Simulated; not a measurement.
# CdI3: structure types compared

2 trial structures of CdI3 are relaxed, then compared.

Computed with an electronic-structure code (DFT PBE, scalar-relativistic, plane waves, PAW, unless a step's input says otherwise).

1 further run of the same task is left out (it didn't finish).

**1. Starting point**

Symmetry: Pm-3m, No. 221, cubic system. The conventional cell has a = 5.289 Å, b = 5.289 Å, c = 5.289 Å, α = 90.00°, β = 90.00°, γ = 90.00°. Around Cd (site symmetry m-3m) lie 12 I at 3.74 Å. I (site symmetry 4/mmm) has 4 Cd at 3.74 Å and 8 I at 3.74 Å as nearest neighbours.

As a file:

```xyz
4
Lattice="5.2888 0.0000 0.0000 0.0000 5.2888 0.0000 0.0000 0.0000 5.2888" Properties=species:S:1:pos:R:3 pbc="T T T"
Cd    0.0000    0.0000    0.0000
I     0.0000    2.6444    2.6444
I     2.6444    0.0000    2.6444
I     2.6444    2.6444    0.0000
```

This is candidate A: Cu3Au (L1_2) type (Pm-3m, No. 221).

**2. A first look at the start (candidate A)**

Input file input.yaml:

```yaml
crystal:
  lattice:
    - [5.2887740351, 0.0, 0.0]
    - [0.0, 5.2887740351, 0.0]
    - [0.0, 0.0, 5.2887740351]
  atoms:
    - { symbol: Cd, position: [0.0, 0.0, 0.0] }
    - { symbol: I, position: [0.0, 0.5, 0.5] }
    - { symbol: I, position: [0.5, 0.0, 0.5] }
    - { symbol: I, position: [0.5, 0.5, 0.0] }
basis:
  ecutwfc: 420
kpoints:
  mp_grid: { grid: [4, 4, 4] }
hamiltonian:
  xc: pbe
scf:
  occupations: { method: gaussian, width: 0.1 }
  lower_state_search: "off"
output:
  forces: true
  stress: true
  eigenvalues: true
```

Command:

```bash
> dft run input.yaml --threads 1 --pin off --max-ram 2560MiB --backend cpu --events-out ev --progress --plain --runs-dir out
```

The program printed, shortened:

```text
[...]
SCF converged after 6 iterations
Free energy (F): -30791.923050 eV
[...]
E sigma→0 (E₀):  -30791.904680 eV
Entropy (-TS):   -0.036740 eV (-9.185 meV/atom)
Fermi energy:    6.558446 eV
[...]
--- Forces (eV/Å), atoms counted from 1 ---
  atom   1  Cd    -0.00000000    -0.00000000    -0.00000000
  atom   2  I      0.00000000    -0.00000000     0.00000000
  atom   3  I      0.00000000    -0.00000000    -0.00000000
  atom   4  I      0.00000000     0.00000000     0.00000000
[...]
--- Stress (GPa, compression-positive) ---
       -1.025229       0.000000       0.000000
        0.000000      -1.025229       0.000000
        0.000000       0.000000      -1.025229
  P = ⅓ Tr σ = -1.0252 GPa (-10.252 kbar)
--- Band table (eV; the first three rows and the last of 10) ---
[...]
```

Run time: 2.9 s. Hardware: 1 thread of Arm Neoverse V2, shared host; peak memory 0.38 GiB.

The probe gives pressure -1.0 GPa, largest force 0.00 eV/Å, gap on this mesh none (metal). The gap decides the next run's mesh: 10×10×10 points.

**3. The relaxation (candidate A)**

Changes to input.yaml since step 2:

```diff
@@ -13,3 +13,3 @@
 kpoints:
-  mp_grid: { grid: [4, 4, 4] }
+  mp_grid: { grid: [10, 10, 10] }
 hamiltonian:
@@ -18,3 +18,2 @@
   occupations: { method: gaussian, width: 0.1 }
-  lower_state_search: "off"
 output:
@@ -23 +22,6 @@
   eigenvalues: true
+relax:
+  adjacent_minimum: "off"
+  f_tol: 0.01
+  max_steps: 80
+  cell: { stress_tol: 0.05 }
```

Command:

```bash
> dft run input.yaml --threads 1 --pin off --max-ram 2560MiB --backend cpu --events-out ev --progress --plain --runs-dir out
```

The program printed:

```text
Warning: RAYON_NUM_THREADS=1 ignored (pool sized by the plan → 1); use --threads N
Engine: dft, aarch64-unknown-linux-gnu
Pseudopotentials: kind: paw
Pseudopotential: Cd, paw, valence charge 20, recommended cutoff 420 eV (normal), Cd.paw
Pseudopotential: I, paw, valence charge 17, recommended cutoff 420 eV (normal), I.paw
Functional definition: PBE
  parameter kappa = 0.804
  parameter beta = 0.06672455060314922
  exchange = pbe_x(kappa = kappa, mu = beta*pi^2/3)
  correlation = pbe_c(beta = beta)
Crystal: 4 atoms, lattice volume = 147.933 Å³
Basis set: ecut = 420 eV, 2945 PW (Γ), exchange–correlation on 72×72×72 points (8 copies of the dense FFT grid, shifted against one another)
Bands: 43, of which v1, the nominal top of the filled ones, is band 36 counted from 1 (35 counted from 0)
Symmetry: 48 space group operations
Space group: Pm-3m (ITA 221), of the structure as read, at distance tolerance 5.3e-5 Å
k-points: 56 of 1000
Non-local potential: Cd, projectors of the file, l = 0: 3, l = 1: 2, l = 2: 2, l = 3: 1
Non-local potential: I, projectors of the file, l = 0: 2, l = 1: 2, l = 2: 2, l = 3: 2
PAW form: soft (Blöchl's): semilocal exchange-correlation on the pseudo side does not see the compensation charge
PAW one-centre angular grid: Cd, 590 points (default); XC on 64 Gauss nodes
PAW one-centre angular grid: I, 590 points (default); XC on 64 Gauss nodes
Initial density: superposition of atomic densities (neutral atoms: chi_scale 0, normalization atom), corrected by the library's trained network
Initial wavefunctions: pseudopotential atomic-orbital guess
Functional: x = pbe(κ = 0.804, μ = 0.2195149727645171), c = pbe(β = 0.06672455060314922)
SCF iter   1: F=—  HF=-30791.895800 eV  |F-HF|=—  |Δ(HF+E_count)|=         —  Δρ=3.01e-3  dr2=5.08e-2  ethr=1.77e-3  ⟨swp⟩=8.4  Hψ=10234  notcnv=0  defer=59
preconditioner: auto → LDOS  [metal: Δε(μ)=0.007 eV  Ē_g=10.322 eV  σ=0.100 eV  W_gap=0.04  n_scr=32 (ndim 8)  ℏωp=17.5 eV  f_vac=0.017  D(μ)=9.32/eV (n_scr^D=92)  β→1.0]
SCF iter   2: F=—  HF=-30791.888166 eV  |F-HF|=—  |Δ(HF+E_count)|=   7.63e-3  Δρ=1.19e-3  dr2=2.90e-3  ethr=7.16e-5  ⟨swp⟩=1.9  Hψ=3052  notcnv=0  defer=73
SCF iter   3: F=—  HF=-30791.888220 eV  |F-HF|=—  |Δ(HF+E_count)|=   5.40e-5  Δρ=1.17e-3  dr2=1.86e-3  ethr=4.09e-6  ⟨swp⟩=2.0  Hψ=4300  notcnv=0  defer=73
SCF iter   4: F=—  HF=-30791.887649 eV  |F-HF|=—  |Δ(HF+E_count)|=   5.70e-4  Δρ=1.79e-4  dr2=3.13e-5  ethr=2.62e-6  ⟨swp⟩=2.0  Hψ=3983  notcnv=0  defer=73
SCF iter   5: F=—  HF=-30791.887610 eV  |F-HF|=—  |Δ(HF+E_count)|=   3.89e-5  Δρ=3.10e-5  dr2=1.21e-6  ethr=4.41e-8  ⟨swp⟩=2.0  Hψ=4310  notcnv=0  defer=73
SCF iter   6: F=-30791.887612 eV  HF=-30791.887612 eV  |F-HF|=3.51e-8  |Δ(HF+E_count)|=   1.57e-6  Δρ=6.00e-6  dr2=5.02e-8  ethr=1.41e-10  ⟨swp⟩=13.1  Hψ=11823  notcnv=0
SCF 1 converged in 6 iterations: F = -30791.887612 eV  dr2 = 5.02e-8
relax step   1: F+E_penalty+E_count = -30791.88761194 eV  Δ(F+E_penalty+E_count) = +0.000e0 eV  max|allowed force component| = 1.814e-28 eV/Å  Δτ_max = 0.0000 Å  P = -0.901 GPa  Ω = 147.933 Å³  (6 SCF iters, dr2 threshold 1.00e-7 eV, accepted)
Crystal: 4 atoms, lattice volume = 144.172 Å³
Basis set: ecut = 420 eV, 2801 PW (Γ), exchange–correlation on 72×72×72 points (8 copies of the dense FFT grid, shifted against one another)
Initial density: handed on by an earlier stage of this run
Initial wavefunctions: those handed on with the density
iter 1 solved again at ethr=1.91e-5 eV; its pass at ethr=3.10e-3 eV (dr2=1.36e-2 eV) is discarded
SCF iter   1: F=—  HF=-30791.907257 eV  |F-HF|=—  |Δ(HF+E_count)|=         —  Δρ=1.49e-3  dr2=1.33e-2  ethr=1.91e-5  ⟨swp⟩=2.0  Hψ=11651  notcnv=0
preconditioner: auto → LDOS  [metal: Δε(μ)=0.006 eV  Ē_g=10.425 eV  σ=0.100 eV  W_gap=0.04  n_scr=32 (ndim 8)  ℏωp=17.8 eV  f_vac=0.014  D(μ)=8.92/eV (n_scr^D=80)  β→1.0]
SCF iter   2: F=—  HF=-30791.904762 eV  |F-HF|=—  |Δ(HF+E_count)|=   2.49e-3  Δρ=1.09e-3  dr2=1.20e-3  ethr=1.87e-5  ⟨swp⟩=2.0  Hψ=2881  notcnv=0
SCF iter   3: F=—  HF=-30791.904673 eV  |F-HF|=—  |Δ(HF+E_count)|=   8.96e-5  Δρ=8.01e-4  dr2=8.98e-4  ethr=1.70e-6  ⟨swp⟩=2.0  Hψ=4156  notcnv=0
SCF iter   4: F=—  HF=-30791.904384 eV  |F-HF|=—  |Δ(HF+E_count)|=   2.88e-4  Δρ=5.19e-5  dr2=4.81e-6  ethr=1.27e-6  ⟨swp⟩=2.0  Hψ=4066  notcnv=0
SCF iter   5: F=—  HF=-30791.904363 eV  |F-HF|=—  |Δ(HF+E_count)|=   2.13e-5  Δρ=9.49e-6  dr2=1.10e-7  ethr=5.63e-10  ⟨swp⟩=9.6  Hψ=11203  notcnv=0
SCF iter   6: F=-30791.904363 eV  HF=-30791.904363 eV  |F-HF|=5.22e-9  |Δ(HF+E_count)|=   7.12e-8  Δρ=2.30e-6  dr2=8.94e-9  ethr=1.55e-10  ⟨swp⟩=2.0  Hψ=8158  notcnv=0
SCF 2 converged in 6 iterations: F = -30791.904363 eV  dr2 = 8.94e-9
relax step   2: F+E_penalty+E_count = -30791.90436319 eV  Δ(F+E_penalty+E_count) = -1.675e-2 eV  max|allowed force component| = 9.302e-30 eV/Å  Δτ_max = 0.0000 Å  P = -0.463 GPa  Ω = 144.172 Å³  energy of the carried Pulay correction = +5.978e-4 eV  (6 SCF iters, dr2 threshold 4.00e-7 eV, accepted)
Crystal: 4 atoms, lattice volume = 140.408 Å³
Basis set: ecut = 420 eV, 2777 PW (Γ), exchange–correlation on 72×72×72 points (8 copies of the dense FFT grid, shifted against one another)
iter 1 solved again at ethr=1.94e-5 eV; its pass at ethr=3.10e-3 eV (dr2=1.38e-2 eV) is discarded
SCF iter   1: F=—  HF=-30791.912928 eV  |F-HF|=—  |Δ(HF+E_count)|=         —  Δρ=1.53e-3  dr2=1.35e-2  ethr=1.94e-5  ⟨swp⟩=2.0  Hψ=11533  notcnv=0
preconditioner: auto → LDOS  [metal: Δε(μ)=0.012 eV  Ē_g=10.489 eV  σ=0.100 eV  W_gap=0.07  n_scr=32 (ndim 8)  ℏωp=18.0 eV  f_vac=0.010  D(μ)=8.41/eV (n_scr^D=80)  β→1.0]
SCF iter   2: F=—  HF=-30791.910289 eV  |F-HF|=—  |Δ(HF+E_count)|=   2.64e-3  Δρ=1.13e-3  dr2=1.27e-3  ethr=1.90e-5  ⟨swp⟩=2.0  Hψ=2879  notcnv=0
SCF iter   3: F=—  HF=-30791.910198 eV  |F-HF|=—  |Δ(HF+E_count)|=   9.07e-5  Δρ=8.46e-4  dr2=9.46e-4  ethr=1.79e-6  ⟨swp⟩=2.0  Hψ=4204  notcnv=0
SCF iter   4: F=—  HF=-30791.909888 eV  |F-HF|=—  |Δ(HF+E_count)|=   3.10e-4  Δρ=5.37e-5  dr2=4.79e-6  ethr=1.33e-6  ⟨swp⟩=2.0  Hψ=4075  notcnv=0
SCF iter   5: F=—  HF=-30791.909891 eV  |F-HF|=—  |Δ(HF+E_count)|=   2.43e-6  Δρ=8.29e-6  dr2=8.50e-8  ethr=5.63e-10  ⟨swp⟩=9.8  Hψ=11328  notcnv=0
SCF iter   6: F=-30791.909891 eV  HF=-30791.909891 eV  |F-HF|=4.86e-9  |Δ(HF+E_count)|=   5.32e-8  Δρ=2.22e-6  dr2=7.94e-9  ethr=1.20e-10  ⟨swp⟩=2.0  Hψ=8131  notcnv=0
SCF 3 converged in 6 iterations: F = -30791.909891 eV  dr2 = 7.94e-9
relax step   3: F+E_penalty+E_count = -30791.90989064 eV  Δ(F+E_penalty+E_count) = -5.527e-3 eV  max|allowed force component| = 6.976e-30 eV/Å  Δτ_max = 0.0000 Å  P = +0.059 GPa  Ω = 140.408 Å³  energy of the carried Pulay correction = +1.212e-3 eV  (6 SCF iters, dr2 threshold 4.00e-7 eV, accepted)
Crystal: 4 atoms, lattice volume = 140.791 Å³
iter 1 solved again at ethr=2.50e-7 eV; its pass at ethr=3.10e-3 eV (dr2=1.78e-4 eV) is discarded
SCF iter   1: F=—  HF=-30791.909954 eV  |F-HF|=—  |Δ(HF+E_count)|=         —  Δρ=1.59e-4  dr2=1.47e-4  ethr=2.50e-7  ⟨swp⟩=2.0  Hψ=10768  notcnv=0
preconditioner: auto → LDOS  [metal: Δε(μ)=0.014 eV  Ē_g=10.467 eV  σ=0.100 eV  W_gap=0.08  n_scr=32 (ndim 8)  ℏωp=18.0 eV  f_vac=0.010  D(μ)=8.38/eV (n_scr^D=80)  β→1.0]
SCF iter   2: F=—  HF=-30791.909944 eV  |F-HF|=—  |Δ(HF+E_count)|=   1.08e-5  Δρ=1.15e-4  dr2=1.30e-5  ethr=2.06e-7  ⟨swp⟩=2.0  Hψ=2876  notcnv=0
SCF iter   3: F=—  HF=-30791.909901 eV  |F-HF|=—  |Δ(HF+E_count)|=   4.28e-5  Δρ=9.07e-5  dr2=1.04e-5  ethr=1.83e-8  ⟨swp⟩=2.0  Hψ=4163  notcnv=0
SCF iter   4: F=—  HF=-30791.909900 eV  |F-HF|=—  |Δ(HF+E_count)|=   7.66e-7  Δρ=4.95e-6  dr2=2.98e-8  ethr=1.47e-8  ⟨swp⟩=2.0  Hψ=4072  notcnv=0
SCF iter   5: F=—  HF=-30791.909900 eV  |F-HF|=—  |Δ(HF+E_count)|=   3.03e-7  Δρ=7.97e-7  dr2=6.93e-10  ethr=1.23e-11  ⟨swp⟩=7.2  Hψ=10093  notcnv=0
SCF iter   6: F=-30791.909900 eV  HF=-30791.909900 eV  |F-HF|=2.55e-11  |Δ(HF+E_count)|=  5.86e-10  Δρ=1.77e-7  dr2=6.16e-11  ethr=1.00e-12  ⟨swp⟩=2.0  Hψ=7166  notcnv=0
SCF 4 converged in 6 iterations: F = -30791.909900 eV  dr2 = 6.16e-11
relax step   4: F+E_penalty+E_count = -30791.90990028 eV  Δ(F+E_penalty+E_count) = -9.635e-6 eV  max|allowed force component| = 7.165e-30 eV/Å  Δτ_max = 0.0000 Å  P = +0.002 GPa  Ω = 140.791 Å³  energy of the carried Pulay correction = +1.149e-3 eV  (6 SCF iters, dr2 threshold 8.76e-9 eV, accepted)
Initial wavefunctions: pseudopotential atomic-orbital guess (no wavefunctions were taken with the density)
iter 1 solved again at ethr=9.93e-8 eV; its pass at ethr=3.10e-3 eV (dr2=7.05e-5 eV) is discarded
SCF iter   1: F=—  HF=-30791.908705 eV  |F-HF|=—  |Δ(HF+E_count)|=         —  Δρ=6.89e-5  dr2=1.13e-6  ethr=9.93e-8  ⟨swp⟩=3.6  Hψ=16574  notcnv=0
preconditioner: auto → LDOS  [metal: Δε(μ)=0.014 eV  Ē_g=10.469 eV  σ=0.100 eV  W_gap=0.08  n_scr=32 (ndim 8)  ℏωp=18.0 eV  f_vac=0.012  D(μ)=8.38/eV (n_scr^D=80)  β→1.0]
SCF iter   2: F=—  HF=-30791.908686 eV  |F-HF|=—  |Δ(HF+E_count)|=   1.99e-5  Δρ=3.49e-5  dr2=1.01e-6  ethr=1.59e-9  ⟨swp⟩=2.0  Hψ=4404  notcnv=0
SCF iter   3: F=—  HF=-30791.908685 eV  |F-HF|=—  |Δ(HF+E_count)|=   4.13e-7  Δρ=1.24e-5  dr2=1.59e-7  ethr=1.42e-9  ⟨swp⟩=2.0  Hψ=4136  notcnv=0
SCF iter   4: F=—  HF=-30791.908685 eV  |F-HF|=—  |Δ(HF+E_count)|=   4.38e-8  Δρ=2.39e-6  dr2=7.57e-9  ethr=2.24e-10  ⟨swp⟩=2.0  Hψ=4046  notcnv=0
SCF iter   5: F=—  HF=-30791.908685 eV  |F-HF|=—  |Δ(HF+E_count)|=   1.27e-9  Δρ=5.33e-7  dr2=7.40e-10  ethr=1.07e-11  ⟨swp⟩=2.0  Hψ=4088  notcnv=0
SCF iter   6: F=-30791.908685 eV  HF=-30791.908685 eV  |F-HF|=7.28e-12  |Δ(HF+E_count)|=  1.16e-10  Δρ=6.82e-8  dr2=9.68e-12  ethr=1.00e-12  ⟨swp⟩=6.1  Hψ=10980  notcnv=0
SCF 5 converged in 6 iterations: F = -30791.908685 eV  dr2 = 9.68e-12
relax step   5: F+E_penalty+E_count = -30791.90868511 eV  Δ(F+E_penalty+E_count) = +1.215e-3 eV  max|allowed force component| = 1.420e-29 eV/Å  Δτ_max = 0.0000 Å  P = +0.004 GPa  Ω = 140.791 Å³  stress off target by 3.64e-3 GPa  SCF on the basis re-selected at this cell (its energy is not comparable with the rows above)  (6 SCF iters)
basis re-selected at this cell: Δ(F+E_penalty+E_count) = +1.215e-3 eV, ΔP = +0.002 GPa vs the last step (what re-selecting the basis moved, of the pressure what is left beyond the Pulay correction that the steps carried, after the strain that the cell walked since its last selection, with what the two solves' SCF thresholds leave and, on support functions, any second-order correction that the steps lacked; it is no measure of the basis error at this ecutwfc). This SCF's stress stands 3.64e-3 GPa from its target on what of the cell is left free (relax.cell.stress_tol is 5.00e-2 GPa) and its largest allowed force component is 1.42e-29 eV/Å (relax.f_tol is 1.00e-2 eV/Å): within both
SCF converged after 6 iterations
Free energy (F): -30791.908685 eV
Harris-Foulkes:  -30791.908685 eV  (|F-HF|=7.28e-12)
Internal energy: -30791.866780 eV  (E = F + TS)
E sigma→0 (E₀):  -30791.887732 eV
Entropy (-TS):   -0.041905 eV (-10.476 meV/atom)
Fermi energy:    7.272659 eV
--- Per-component energies (eV) ---
  E_band       = -1594.710202
  E_kinetic    = 1069.001128
  E_local      = -8994.671506  (includes V_loc(G=0)·N_el)
  E_nonlocal   = -241.901589
  E_hartree    = 4480.085133
  E_xc         = -558.043209
  E_vxc        = -603.339933  (∫ρ·V_xc dr)
  E_paw        = -18528.531094  (= ΣΔE_a)
  E_vpaw       = -1783.968611  (= ΣTr[D̂ρ^β])
  E_aug_tail   = -0.000048  (compensation charges beyond the density's cutoff)
  E_ewald      = -8017.805595
  E_smearing   = -0.041905  (= −TS)
  E_closure    = -0.000000  (closes the sum)
  Σ components = -30791.908685   (vs F -30791.908685, Δ=0.00e0)
--- Forces (eV/Å), atoms counted from 1 ---
  atom   1  Cd    -0.00000000     0.00000000    -0.00000000
  atom   2  I     -0.00000000     0.00000000    -0.00000000
  atom   3  I      0.00000000    -0.00000000     0.00000000
  atom   4  I     -0.00000000     0.00000000     0.00000000
  max |Σ_I F_I| component: 1.66e-29 eV/Å
--- Stress (GPa, compression-positive) ---
        0.003636       0.000000       0.000000
        0.000000       0.003636      -0.000000
        0.000000      -0.000000       0.003636
  P = ⅓ Tr σ = 0.0036 GPa (0.036 kbar)
--- Band table (eV; the first three rows and the last of 56) ---
  k-point 0: bands = ["-95.0285", "-56.0961", "-56.0961", "-56.0961", "-37.3577", "-37.3546", "-37.3546", "-37.3537", "-37.3537", "-37.3537", "-37.3467", "-37.3467", "-37.3467", "-37.3360", "-37.3360", "-37.3348", "-37.3348", "-37.3348", "-37.3325", "-5.7571", "-4.1876", "-4.1876", "-0.8724", "-0.8724", "-0.8724", "-0.8577", "-0.8577", "3.6199", "3.6199", "3.6199", "5.7315", "6.0731", "6.0731", "6.0731", "7.3035", "7.3035", "7.3035", "12.5329", "12.5857", "12.5857", "13.3617", "13.3617", "13.3617"]
  k-point 1: bands = ["-95.0285", "-56.0961", "-56.0961", "-56.0961", "-37.3576", "-37.3546", "-37.3546", "-37.3537", "-37.3535", "-37.3535", "-37.3468", "-37.3468", "-37.3467", "-37.3360", "-37.3359", "-37.3348", "-37.3348", "-37.3348", "-37.3326", "-5.7283", "-4.2301", "-4.1842", "-0.8746", "-0.8746", "-0.8724", "-0.8613", "-0.8574", "3.6181", "3.6652", "3.6652", "5.7869", "6.0275", "6.0349", "6.0349", "7.2475", "7.2475", "7.2607", "12.3767", "12.6845", "12.7650", "12.9812", "12.9812", "13.4028"]
  k-point 2: bands = ["-95.0285", "-56.0961", "-56.0961", "-56.0961", "-37.3574", "-37.3548", "-37.3546", "-37.3537", "-37.3530", "-37.3530", "-37.3473", "-37.3473", "-37.3467", "-37.3360", "-37.3357", "-37.3348", "-37.3348", "-37.3348", "-37.3328", "-5.6448", "-4.3495", "-4.1751", "-0.8802", "-0.8802", "-0.8722", "-0.8707", "-0.8565", "3.6271", "3.7973", "3.7973", "5.8478", "5.8986", "5.8986", "5.9141", "7.1369", "7.1369", "7.2655", "11.8091", "12.6030", "12.6030", "13.0467", "13.2714", "13.5233"]
  k-point 55: bands = ["-95.0285", "-56.0961", "-56.0961", "-56.0961", "-37.3559", "-37.3559", "-37.3559", "-37.3503", "-37.3503", "-37.3503", "-37.3500", "-37.3500", "-37.3500", "-37.3359", "-37.3344", "-37.3344", "-37.3344", "-37.3343", "-37.3343", "-4.7021", "-4.7021", "-4.7021", "-0.8578", "-0.8578", "-0.8384", "-0.8384", "-0.8384", "2.7307", "3.3894", "3.3894", "3.3894", "5.4890", "7.5027", "7.5027", "7.5027", "7.5415", "7.5415", "13.5498", "13.5498", "13.5498", "14.2364", "14.2364", "14.2364"]
--- Relaxed structure (4 steps of the walk, 4 accepted, 1 SCFs on fresh bases) ---
  F+E_penalty+E_count = -30791.90868511 eV   max|allowed force component| = 1.420e-29 eV/Å   (the final SCF, on the basis selected at the relaxed cell)
  cell:  # Å, volume = 140.7911 Å³
    - [5.202255926424762, 5.4568015090971685e-34, -7.2222372914521344e-34]
    - [2.6000054249227684e-33, 5.202255926424762, -6.419766481290785e-35]
    - [1.2037062152420224e-33, -6.419766481290785e-35, 5.202255926424762]
  atoms:
    - { symbol: Cd, position: [-6.827893613394945e-35, 2.8828884146496475e-35, -1.0621167843349394e-35] }
    - { symbol: I, position: [2.275964537885892e-35, 0.5, 0.5] }
    - { symbol: I, position: [0.5, -7.434817490348856e-35, 0.5] }
    - { symbol: I, position: [0.5, 0.5, 1.517309692121546e-36] }
```

Wall time 87 s (1 thread of Arm Neoverse V2, shared host); peak memory 0.55 GiB.

Relaxation path:

| step | energy from step 1 (eV/cell) | largest force component (eV/Å) | pressure (GPa) | volume (Å³) |
| --- | --- | --- | --- | --- |
| 1 | 0.0000 | 0.0000 | -0.90 | 147.93 |
| 2 | -0.0168 | 0.0000 | -0.46 | 144.17 |
| 3 | -0.0223 | 0.0000 | 0.06 | 140.41 |
| 4 | -0.0223 | 0.0000 | 0.00 | 140.79 |
| 5 | -0.0211 | 0.0000 | 0.00 | 140.79 |

Step 1 is the start. Step 5 repeats the geometry before it on a plane-wave basis chosen anew for that cell, so its energy need not be comparable with the rows above.

|  | before | after | change |
| --- | --- | --- | --- |
| a (Å) | 5.289 | 5.202 | -1.6 % |
| b (Å) | 5.289 | 5.202 | -1.6 % |
| c (Å) | 5.289 | 5.202 | -1.6 % |
| volume (Å³/atom) | 36.98 | 35.20 | -4.8 % |
| shortest distance (Å) | 3.740 | 3.679 | -1.6 % |
| space group (0.01 Å) | Pm-3m | Pm-3m | same |

The run keeps the 48 symmetry operations of the start, so it could not have lowered the symmetry.

[end of part 1 of 3]
